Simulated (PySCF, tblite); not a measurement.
**C5H10BBr: geometry, infrared bands and NMR shifts**

Aim: predict the infrared bands and NMR shifts of C5H10BBr (`C=C(C)B(Br)CC`).

The runs use tblite 0.8.0 and PySCF 2.14.0, with density-fitted response routines of our own; the level of theory stands in each step. All values are computed, except where a source is named. Atoms count from 0, in the outputs and in this text.

### Step 1. The molecule as given

17 atoms, charge 0, multiplicity 1; geometry from: force field or distance geometry start.

Bonds of the start (Å): C0–C1 1.32, C1–C2 1.48, C1–B3 1.55, B3–Br4 1.99, B3–C5 1.60, C5–C6 1.52, C0–H7 1.09, C0–H8 1.09, C2–H9 1.14, C2–H10 1.11, C2–H11 1.09, C5–H12 1.12, C5–H13 1.09, C6–H14 1.11, C6–H15 1.10, C6–H16 1.11.

### Step 2. Relaxing the molecule with GFN2-xTB

The job: settings as JSON, then the geometry in Å.

```
{"job": {"kind": "relax", "xc": "GFN2-xTB", "basis": "xTB"}, "charge": 0, "multiplicity": 1}
C     -1.796800     1.473400    -0.173000
C     -1.251600     0.278000    -0.081300
C     -2.124600    -0.856400     0.306600
B      0.271200     0.148100    -0.358900
Br     0.973800     1.159100    -1.917600
C      1.344600    -0.120800     0.797900
C      2.598100    -0.587500     0.073900
H     -1.253200     2.377800    -0.434400
H     -2.863400     1.572500     0.023000
H     -2.714900    -0.541000     1.223500
H     -2.901800    -0.991000    -0.474600
H     -1.609100    -1.795600     0.532300
H      1.618200     0.863300     1.251800
H      1.007800    -0.855800     1.530400
H      2.438900    -0.529000    -1.018100
H      2.777800    -1.632300     0.353300
H      3.478000     0.049300     0.303800
```

Command:

```sh
OMP_NUM_THREADS=1 python probes_run.py task.json out
```

One launch serves the whole session: the jobs run in the order shown.

Standard output:

```text
step      E/eV     max force
  0    -573.84864    1.889
  1    -574.02664    1.335
  2    -574.13924    1.088
  3    -574.21850    0.774
  4    -574.27007    0.501
  5    -574.29440    0.417
  6    -574.32715    0.426
  7    -574.34952    0.413
  8    -574.36793    0.348
  9    -574.38088    0.278
 10    -574.39428    0.322
 11    -574.40657    0.262
 12    -574.41595    0.281
 13    -574.42223    0.174
 14    -574.42676    0.157
 15    -574.43095    0.174
 16    -574.43530    0.233
 17    -574.43971    0.205
 18    -574.44441    0.222
 19    -574.44948    0.218
 20    -574.45472    0.175
 21    -574.45967    0.160
 22    -574.46387    0.157
 23    -574.46754    0.148
 24    -574.47100    0.168
 25    -574.47392    0.167
 26    -574.47625    0.126
 27    -574.47823    0.109
 28    -574.48008    0.095
 29    -574.48188    0.116
 30    -574.48345    0.094
 31    -574.48458    0.071
 32    -574.48535    0.056
 33    -574.48600    0.061
 34    -574.48671    0.078
 35    -574.48741    0.065
 36    -574.48792    0.057
 37    -574.48827    0.042
 38    -574.48859    0.051
 39    -574.48900    0.066
 40    -574.48953    0.063
 41    -574.49010    0.059
 42    -574.49064    0.061
 43    -574.49123    0.066
 44    -574.49188    0.061
 45    -574.49248    0.062
 46    -574.49298    0.053
 47    -574.49350    0.073
 48    -574.49424    0.088
 49    -574.49528    0.083
 50    -574.49649    0.077
 51    -574.49766    0.089
 52    -574.49887    0.091
 53    -574.50047    0.107
 54    -574.50283    0.140
 55    -574.50566    0.146
 56    -574.50849    0.153
 57    -574.51145    0.178
 58    -574.51507    0.206
 59    -574.51954    0.209
 60    -574.52471    0.296
 61    -574.53166    0.310
 62    -574.54149    0.257
 63    -574.55198    0.324
 64    -574.55456    0.577
 65    -574.56588    0.275
 66    -574.57360    0.307
 67    -574.57439    0.592
 68    -574.59153    0.254
 69    -574.60051    0.212
 70    -574.60989    0.244
 71    -574.61711    0.183
 72    -574.62106    0.143
 73    -574.62384    0.157
 74    -574.62669    0.144
 75    -574.63037    0.144
 76    -574.63260    0.094
 77    -574.63416    0.090
 78    -574.63552    0.082
 79    -574.63716    0.098
 80    -574.63937    0.106
 81    -574.64112    0.105
 82    -574.64215    0.076
 83    -574.64271    0.064
 84    -574.64320    0.062
 85    -574.64378    0.060
 86    -574.64437    0.058
 87    -574.64472    0.047
 88    -574.64506    0.057
 89    -574.64547    0.059
 90    -574.64597    0.057
 91    -574.64644    0.056
 92    -574.64689    0.054
 93    -574.64752    0.075
 94    -574.64870    0.135
 95    -574.65097    0.188
 96    -574.65440    0.215
 97    -574.65911    0.169
 98    -574.66303    0.346
 99    -574.65777    0.379
100    -574.67113    0.192
101    -574.67411    0.153
102    -574.68084    0.271
103    -574.68347    0.162
104    -574.68858    0.113
105    -574.69204    0.238
106    -574.69477    0.093
107    -574.69716    0.095
108    -574.70018    0.098
109    -574.70143    0.086
110    -574.70305    0.086
111    -574.70419    0.100
112    -574.70523    0.094
113    -574.70663    0.127
114    -574.70846    0.106
115    -574.71043    0.106
116    -574.71195    0.064
117    -574.71263    0.080
118    -574.71322    0.087
119    -574.71380    0.053
120    -574.71444    0.040
121    -574.71467    0.033
122    -574.71483    0.032
123    -574.71497    0.022
124    -574.71507    0.017
125    -574.71514    0.016
126    -574.71519    0.016
127    -574.71525    0.018
128    -574.71533    0.022
129    -574.71543    0.023
130    -574.71552    0.021
131    -574.71561    0.023
132    -574.71568    0.028
133    -574.71576    0.028
134    -574.71584    0.026
135    -574.71594    0.028
136    -574.71605    0.026
137    -574.71620    0.029
138    -574.71635    0.029
139    -574.71649    0.023
140    -574.71661    0.025
141    -574.71673    0.029
142    -574.71689    0.028
143    -574.71708    0.032
144    -574.71732    0.038
145    -574.71763    0.041
146    -574.71805    0.056
147    -574.71849    0.062
148    -574.71882    0.045
149    -574.71900    0.030
150    -574.71914    0.033
151    -574.71921    0.029
152    -574.71927    0.023
153    -574.71934    0.027
154    -574.71940    0.015
155    -574.71946    0.022
156    -574.71952    0.021
157    -574.71964    0.026
158    -574.71978    0.027
159    -574.71996    0.024
160    -574.72011    0.024
161    -574.72024    0.022
162    -574.72034    0.024
163    -574.72042    0.018
164    -574.72047    0.015
165    -574.72049    0.008
```

The steps of the relaxation: (not every step is listed)

| step | energy from step 0 (eV) | largest force (eV/Å) |
| --- | --- | --- |
| 0 | 0.0000 | 1.8888 |
| 1 | -0.1780 | 1.3347 |
| 2 | -0.2906 | 1.0882 |
| 3 | -0.3699 | 0.7745 |
| 4 | -0.4214 | 0.5013 |
| 5 | -0.4458 | 0.4168 |
| 6 | -0.4785 | 0.4261 |
| 7 | -0.5009 | 0.4134 |
| 8 | -0.5193 | 0.3475 |
| 23 | -0.6189 | 0.1481 |
| 38 | -0.6399 | 0.0507 |
| 53 | -0.6518 | 0.1069 |
| 68 | -0.7429 | 0.2535 |
| 83 | -0.7941 | 0.0642 |
| 98 | -0.8144 | 0.3457 |
| 113 | -0.8580 | 0.1269 |
| 128 | -0.8667 | 0.0221 |
| 143 | -0.8684 | 0.0318 |
| 158 | -0.8711 | 0.0274 |
| 160 | -0.8715 | 0.0236 |
| 161 | -0.8716 | 0.0220 |
| 162 | -0.8717 | 0.0240 |
| 163 | -0.8718 | 0.0184 |
| 164 | -0.8718 | 0.0147 |
| 165 | -0.8718 | 0.0079 |

Distances of close pairs at the start and the end, largest changes first:

| bond | before (Å) | after (Å) | change (Å) |
| --- | --- | --- | --- |
| B3–Br4 | 1.986 | 1.884 | -0.102 |
| C2–H9 | 1.135 | 1.087 | -0.048 |
| C1–C2 | 1.483 | 1.507 | +0.024 |
| C6–H16 | 1.110 | 1.088 | -0.022 |
| C2–H10 | 1.110 | 1.089 | -0.021 |
| C5–H12 | 1.118 | 1.097 | -0.021 |
| C0–C1 | 1.317 | 1.337 | +0.020 |
| B3–C5 | 1.601 | 1.583 | -0.017 |

The final coordinates are the input of the step that follows.

### Step 3. Infrared spectrum with GFN2-xTB

The job: settings as JSON, then the geometry in Å.

```
{"job": {"kind": "ir", "xc": "GFN2-xTB", "basis": "xTB"}, "charge": 0, "multiplicity": 1}
C     -2.028542     1.561311    -0.470873
C     -1.263352     0.566287    -0.009407
C     -1.897922    -0.519726     0.820422
B      0.270338     0.491978    -0.288743
Br     1.069573     1.785575    -1.401392
C      1.165723    -0.645419     0.353037
C      2.650088    -0.648299    -0.021064
H     -1.630223     2.365378    -1.068741
H     -3.087438     1.611994    -0.267601
H     -2.963884    -0.345892     0.946516
H     -1.757134    -1.489672     0.345270
H     -1.432403    -0.566175     1.803865
H      1.083139    -0.584371     1.445299
H      0.741213    -1.624118     0.100420
H      2.777537    -0.776007    -1.094584
H      3.172608    -1.459958     0.481579
H      3.123682     0.289145     0.264475
```

Standard output:

```text
mode    cm-1     km/mol
  1      28.8      0.39
  2      48.6      0.69
  3     152.1      0.43
  4     152.9      0.56
  5     183.8      1.83
  6     199.7      2.27
  7     268.1      0.37
  8     301.3      0.33
  9     352.8      0.68
 10     460.4      1.89
 11     475.7     14.03
 12     532.3      0.05
 13     646.1      2.19
 14     726.1     80.38
 15     885.7     72.00
 16     928.5     16.74
 17     951.7     21.26
 18     974.7     12.49
 19    1003.1     48.39
 20    1027.4     38.19
 21    1037.7      0.48
 22    1064.7     28.00
 23    1104.5     51.08
 24    1231.9      0.85
 25    1251.9     28.42
 26    1314.7     27.78
 27    1401.7      7.49
 28    1422.9     21.22
 29    1424.9      0.37
 30    1459.8     12.51
 31    1483.2      6.95
 32    1492.6      8.21
 33    1507.7     10.06
 34    1513.4      7.63
 35    1641.5     33.58
 36    2910.3     25.93
 37    2941.3     10.81
 38    3006.3     26.71
 39    3020.1     11.39
 40    3023.9     65.96
 41    3027.2     33.15
 42    3035.6     25.79
 43    3036.5     22.45
 44    3081.3     26.48
 45    3109.6     47.73
```

The strongest bands and the atoms that carry them (share of the mass-weighted mode):

| cm⁻¹ | km/mol | atoms |
| --- | --- | --- |
| 726 | 80.4 | B3 22 %, C5 17 %, H12 17 %, H13 17 % |
| 886 | 72.0 | B3 57 %, C2 15 % |
| 1003 | 48.4 | B3 23 %, H8 19 %, C6 11 %, H15 11 % |
| 1027 | 38.2 | H9 26 %, C2 19 %, H11 16 %, H10 15 % |
| 1104 | 51.1 | C5 34 %, C6 24 %, B3 14 % |
| 1642 | 33.6 | C1 49 %, C0 41 % |
| 3024 | 66.0 | H15 69 %, H14 16 % |
| 3110 | 47.7 | H7 75 %, H8 15 % |

### Step 4. Nuclear shieldings: PBE0/pcSseg-1

The job, as its differences from that of step 3:

```diff
@@ -1,2 +1,2 @@
-{"job": {"kind": "ir", "xc": "GFN2-xTB", "basis": "xTB"}, "charge": 0, "multiplicity": 1}
+{"job": {"kind": "nmr", "xc": "PBE0", "basis": "pcSseg-1"}, "charge": 0, "multiplicity": 1}
 C     -2.028542     1.561311    -0.470873
```

With the program's defaults for keys left out, this is: GIAO PBE0/pcSseg-1 NMR shielding, non-relativistic, gas phase.

Standard output:

```text
coarse grid: 63136 points
cycle   1  E = -2794.6481505436  dE = -5.801e-01  |g| = 8.000e-01  |ddm| = 3.695e+00
cycle   2  E = -2794.6463305378  dE =  1.820e-03  |g| = 5.675e-01  |ddm| = 7.846e-01
cycle   3  E = -2794.7002997020  dE = -5.397e-02  |g| = 1.437e-01  |ddm| = 5.352e-01
cycle   4  E = -2794.7051663926  dE = -4.867e-03  |g| = 4.112e-02  |ddm| = 1.693e-01
cycle   5  E = -2794.7055888637  dE = -4.225e-04  |g| = 1.523e-02  |ddm| = 4.835e-02
cycle   6  E = -2794.7056487066  dE = -5.984e-05  |g| = 1.968e-03  |ddm| = 1.361e-02
cycle   7  E = -2794.7056496450  dE = -9.384e-07  |g| = 9.636e-04  |ddm| = 2.797e-03
final grid: 134048 points
cycle   8  E = -2794.7056588199  dE =  1.058e-07  |g| = 1.229e-03  |ddm| = 2.453e-03
cycle   9  E = -2794.7056585358  dE =  2.841e-07  |g| = 1.629e-03  |ddm| = 2.391e-03
cycle  10  E = -2794.7056591835  dE = -6.477e-07  |g| = 1.531e-04  |ddm| = 1.376e-03
cycle  11  E = -2794.7056591898  dE = -6.318e-09  |g| = 1.154e-05  |ddm| = 1.310e-04
cycle  12  E = -2794.7056591898  dE = -1.592e-11  |g| = 4.257e-06  |ddm| = 1.651e-05
converged SCF energy = -2794.7056591898

GIAO shielding tensors (ppm)
atom      isotropic    diamagn.    paramagn.     s11        s22        s33       span
  0 C       38.536     252.703    -214.167    -67.934     38.686    144.856    212.790
  1 C       32.024     260.076    -228.053    -84.703      5.992    174.782    259.485
  2 C      160.856     247.137     -86.281    146.300    152.788    183.478     37.178
  3 B       25.621     189.128    -163.507    -28.184     15.409     89.638    117.822
  4 Br    2251.848    3126.674    -874.826   1583.176   2266.117   2906.250   1323.074
  5 C      162.363     253.933     -91.569    142.270    170.231    174.589     32.319
  6 C      173.089     243.920     -70.830    164.795    173.021    181.451     16.656
  7 H       24.816      31.835      -7.019     21.601     22.517     30.329      8.728
  8 H       25.359      30.461      -5.102     23.021     24.582     28.474      5.454
  9 H       29.738      30.108      -0.370     25.538     28.757     34.919      9.381
 10 H       29.561      30.644      -1.083     25.430     29.109     34.144      8.713
 11 H       29.521      30.576      -1.055     25.238     29.335     33.991      8.753
 12 H       30.178      32.603      -2.424     24.684     30.231     35.620     10.936
 13 H       30.087      33.052      -2.965     24.377     30.308     35.576     11.199
 14 H       30.405      29.151       1.254     25.756     29.872     35.587      9.832
 15 H       30.481      27.453       3.028     24.885     28.367     38.190     13.304
 16 H       30.298      29.081       1.216     25.375     30.276     35.242      9.868
```

Wall time 59 s (1 thread of Arm Neoverse N1, shared host); peak memory 1 GiB.

Shifts follow as δ = σ(reference) − σ, with reference shieldings (ppm) from runs at the same level and on the same kind of geometry: 1H TMS 31.72, 13C TMS 186.9, 11B BF3·OEt2 100.1, 79Br HBr 2622. The references are single molecules in the gas phase. Atoms listed in one row are averaged.

| atoms | environment | σ (ppm) | δ (ppm) | δ scaled to CDCl3 |
| --- | --- | --- | --- | --- |
| C1 | fully substituted alkene carbon | 32.0 | 154.9 | 149.3 |
| C0 | terminal =CH2 carbon | 38.5 | 148.4 | 142.9 |
| C2 | allylic methyl carbon | 160.9 | 26.1 | 23.5 |
| C5 | sp3 CH2 bonded to B | 162.4 | 24.6 | 22.1 |
| C6 | methyl carbon | 173.1 | 13.8 | 11.6 |
| H7 | hydrogen on a terminal =CH2 carbon | 24.82 | 6.90 | 6.61 |
| H8 | hydrogen on a terminal =CH2 carbon | 25.36 | 6.36 | 6.10 |
| H9, H10, H11 | hydrogen on an allylic methyl carbon | 29.61 | 2.11 | 2.09 |
| H12, H13 | hydrogen on an sp3 CH2 bonded to B | 30.13 | 1.58 | 1.60 |
| H14, H15, H16 | hydrogen on a methyl carbon | 30.39 | 1.32 | 1.35 |
| B3 | boron bonded to 2 C, Br | 25.6 | 74.4 | – |
| Br4 | bromine bonded to B | 2252 | 370 | – |

The scaled column applies a straight-line fit of computed shieldings to shifts measured in CDCl3, with any fitted terms for Cl, Br or S neighbours (root-mean-square error 0.16 ppm for H, 1.9 ppm for C).

Charges from the same density, by scheme (e):

| atoms | Mulliken | IAO | Hirshfeld | ESP fit |
| --- | --- | --- | --- | --- |
| C0 | -0.06 | -0.25 | -0.08 | -0.51 |
| C1 | -0.57 | -0.11 | -0.07 | 0.26 |
| C2 | -0.19 | -0.41 | -0.12 | -0.52 |
| B3 | 0.66 | 0.14 | 0.16 | 0.02 |
| Br4 | -0.26 | -0.02 | -0.02 | -0.12 |
| C5 | -0.54 | -0.40 | -0.14 | 0.19 |
| C6 | -0.25 | -0.41 | -0.13 | -0.33 |

Mayer bond orders: C0–C1 1.94, C1–C2 1.07, C1–B3 0.93, B3–Br4 1.08, B3–C5 0.99, C5–C6 1.07.

### Step 5. Summary of results

| quantity | value |
| --- | --- |
| strongest single infrared mode (GFN2-xTB) | 726 cm⁻¹, 80 km/mol |
| zero-point energy (GFN2-xTB) | 87.0 kcal/mol |
| 13C shifts against TMS (PBE0/pcSseg-1) | 154.9, 148.4, 26.1, 24.6, 13.8 ppm |
| 1H shifts against TMS (PBE0/pcSseg-1, means over atoms taken as alike) | 6.90, 6.36, 2.11, 1.58, 1.32 ppm |
| 11B shifts against BF3·OEt2 (PBE0/pcSseg-1) | 74.4 ppm |
| 79Br shifts against HBr (PBE0/pcSseg-1) | 370 ppm |

What this shows: Over 165 steps the energy fell by 0.872 eV; of the close pairs, B3–Br4 changed most, 1.986 to 1.884 Å. All 45 modes are real, so the xTB geometry is a minimum. The strongest single mode, at 726 cm⁻¹, has its largest shares on B3, C5, H12 and H13 (the list is cut at 4 atoms). Unscaled tight-binding wavenumbers are off by several per cent, some by more. Its intensities can rank the bands wrongly. C1 (fully substituted alkene carbon) lies farthest downfield among carbon, at 154.9 ppm; an sp2 carbon of a C=C bond. At PBE0/pcSseg-1: The largest span, 1323 ppm, is at Br4, where the paramagnetic term is -875 ppm. Spin-orbit coupling is left out, which matters for shieldings and couplings at and beside the heavy atoms.
